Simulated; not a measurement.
# ClH2SSn: rigid torsion scan, by script

A script is to give a rigid torsion scan; the system is ClH2SSn. SMILES: [SH][SnH][Cl].

Program: the Python package of the program. Level of theory: PBE/def2-SVP. These are calculated values, not measurements.

## Step 1: The system

Bond lengths: S1–Sn2 2.386 Å, Sn2–Cl3 2.330 Å, S1–H4 1.453 Å, Sn2–H5 1.764 Å. Angles: S1–Sn2–Cl3 107.6°, S1–Sn2–H5 109.5°, Cl3–Sn2–H5 109.6°, Sn2–S1–H4 89.1°.

The script holds or builds the structure itself.

## Step 2: Script

The input, run_torsion.py:

```python
'''Rigid torsion scan of ClH2SSn.'''

import dft as az
from ase import Atoms


def main() -> None:
    atoms = Atoms(['S', 'Sn', 'Cl', 'H', 'H'], positions=[
        (-1.4925, -0.744, -0.4229),
        (0.4235, 0.3107, 0.5315),
        (1.7644, -1.3612, 1.4455),
        (-1.9602, 0.5584, -0.8656),
        (1.3146, 1.1623, -0.7298),
    ])

    # start the scan from a relaxed geometry
    first = (
        az.Crystal.molecule_from_ase(atoms).calculation()
        .basis(gaussian='def2-SVP')
        .functional('pbe')
        .spin('collinear', total=1)
        .relax(force_tolerance=0.02, max_steps=80)
    )
    atoms.positions = first.run(threads=1).report['positions_ang']

    start = atoms.get_dihedral(2, 1, 0, 3)
    energies = {}
    for turn in range(0, 360, 40):
        turned = atoms.copy()
        turned.set_dihedral(2, 1, 0, 3, start + turn, indices=[0, 3])
        model = (
            az.Crystal.molecule_from_ase(turned).calculation()
            .basis(gaussian='def2-SVP')
            .functional('pbe')
            .spin('collinear', total=1)
        )
        energies[round((start + turn) % 360)] = model.run(threads=1).report['free_energy_ev']
    floor = min(energies.values())
    print('dihedral Cl2-Sn1-S0-H3 (deg)   E - E(min) (kcal/mol)')
    for angle, e in sorted(energies.items()):
        print(f'{angle:8d} {23.060548 * (e - floor):14.3f}  ' + '#' * int(30 * (e - floor) / max(max(energies.values()) - floor, 1e-9)))


if __name__ == '__main__':
    main()
```

## Step 3: What the engine is handed

The engine receives this input (first run):

```yaml
crystal:
  periodic: [false, false, false]
  atoms:
    - { symbol: S, position_ang: [-1.4925, -0.744, -0.4229] }
    - { symbol: Sn, position_ang: [0.4235, 0.3107, 0.5315] }
    - { symbol: Cl, position_ang: [1.7644, -1.3612, 1.4455] }
    - { symbol: H, position_ang: [-1.9602, 0.5584, -0.8656] }
    - { symbol: H, position_ang: [1.3146, 1.1623, -0.7298] }
basis:
  gaussian:
    orbitals: def2-SVP
hamiltonian:
  xc: pbe
magnetization:
  spin_polarized: true
  initial_magnetization: 1.0
relax:
  f_tol: 0.02
  max_steps: 80
```

## Step 4: The run

Started as:

```bash
python run_torsion.py
```

Standard output:

```text
dihedral Cl2-Sn1-S0-H3 (deg)   E - E(min) (kcal/mol)
      37          0.000
      77          1.246  ##########
     117          2.654  ######################
     157          1.728  ##############
     197          0.879  #######
     237          1.788  ###############
     277          3.526  ##############################
     317          2.936  ########################
     357          0.665  #####
```

Run time: 57 s. Hardware: 1 thread of Arm Neoverse V2, shared host; peak memory 0.24 GiB.

## Step 5: The relaxation of run 0, step by step

Step by step:

| step | E - E(step 1) (eV) | largest force component (eV/Å) |
| --- | --- | --- |
| 1 | 0.0000 | 1.5576 |
| 2 | -0.1712 | 0.6555 |
| 3 | -0.1844 | 0.0947 |
| 4 | -0.1885 | 0.0366 |
| 5 | -0.1890 | 0.0236 |
| 6 | -0.1895 | 0.0255 |
| 7 | -0.1902 | 0.0473 |
| 8 | -0.1908 | 0.0108 |
| 9 | -0.1910 | 0.0152 |

Step 1 is the start.

Before: Bond lengths: S1–Sn2 2.386 Å, Sn2–Cl3 2.330 Å, S1–H4 1.453 Å, Sn2–H5 1.764 Å. Angles: S1–Sn2–Cl3 107.6°, S1–Sn2–H5 109.5°, Cl3–Sn2–H5 109.6°, Sn2–S1–H4 89.1°.

After: Bond lengths: S1–Sn2 2.483 Å, Sn2–Cl3 2.397 Å, S1–H4 1.366 Å, Sn2–H5 1.780 Å. Angles: S1–Sn2–Cl3 103.5°, S1–Sn2–H5 107.2°, Cl3–Sn2–H5 104.9°, Sn2–S1–H4 91.3°.

Run 0 is this relaxation; the runs after it count from 1.

## Step 6: What each run gave

One row for each of the 9 runs:

| run | turn (°) | energy from run 6 (eV) | <S²> | SCF cycles | CPU time (s) |
| --- | --- | --- | --- | --- | --- |
| 1 | 0 | 0.0381 | 0.75 | 20 | 2.8 |
| 2 | 40 | 0.0775 | 0.75 | 21 | 2.9 |
| 3 | 80 | 0.1529 | 0.75 | 22 | 3.1 |
| 4 | 120 | 0.1273 | 0.75 | 22 | 3.1 |
| 5 | 160 | 0.0289 | 0.75 | 20 | 2.9 |
| 6 | 200 | 0.0000 | 0.75 | 22 | 2.9 |
| 7 | 240 | 0.0540 | 0.75 | 22 | 2.9 |
| 8 | 280 | 0.1151 | 0.75 | 22 | 3 |
| 9 | 320 | 0.0749 | 0.75 | 20 | 2.9 |

## Step 7: Results

| quantity | value |
| --- | --- |
| runs compared | 9 |
| range of energy | 0.153 eV |
| lowest point, turn (°) | 200 |

**Reading.** The lowest point lies at a turn of 200°, the highest 0.153 eV (14.8 kJ/mol) above it at 80°. The grid can miss the true lowest and highest points, and the rest of the molecule is held rigid. Run 0: After 8 moves the largest shift is 0.166 Å, of atom 4 (H). Notes:
- The scan is rigid and the energies are electronic, in a modest basis. With rigid groups the curve can differ much from the relaxed path, the start wasn't checked as a minimum of this torsion, and equivalent turns needn't return to the same energy.
- def2 sets replace the cores of elements past krypton by effective core potentials.
- The species is open-shell (spin multiplicity 2).
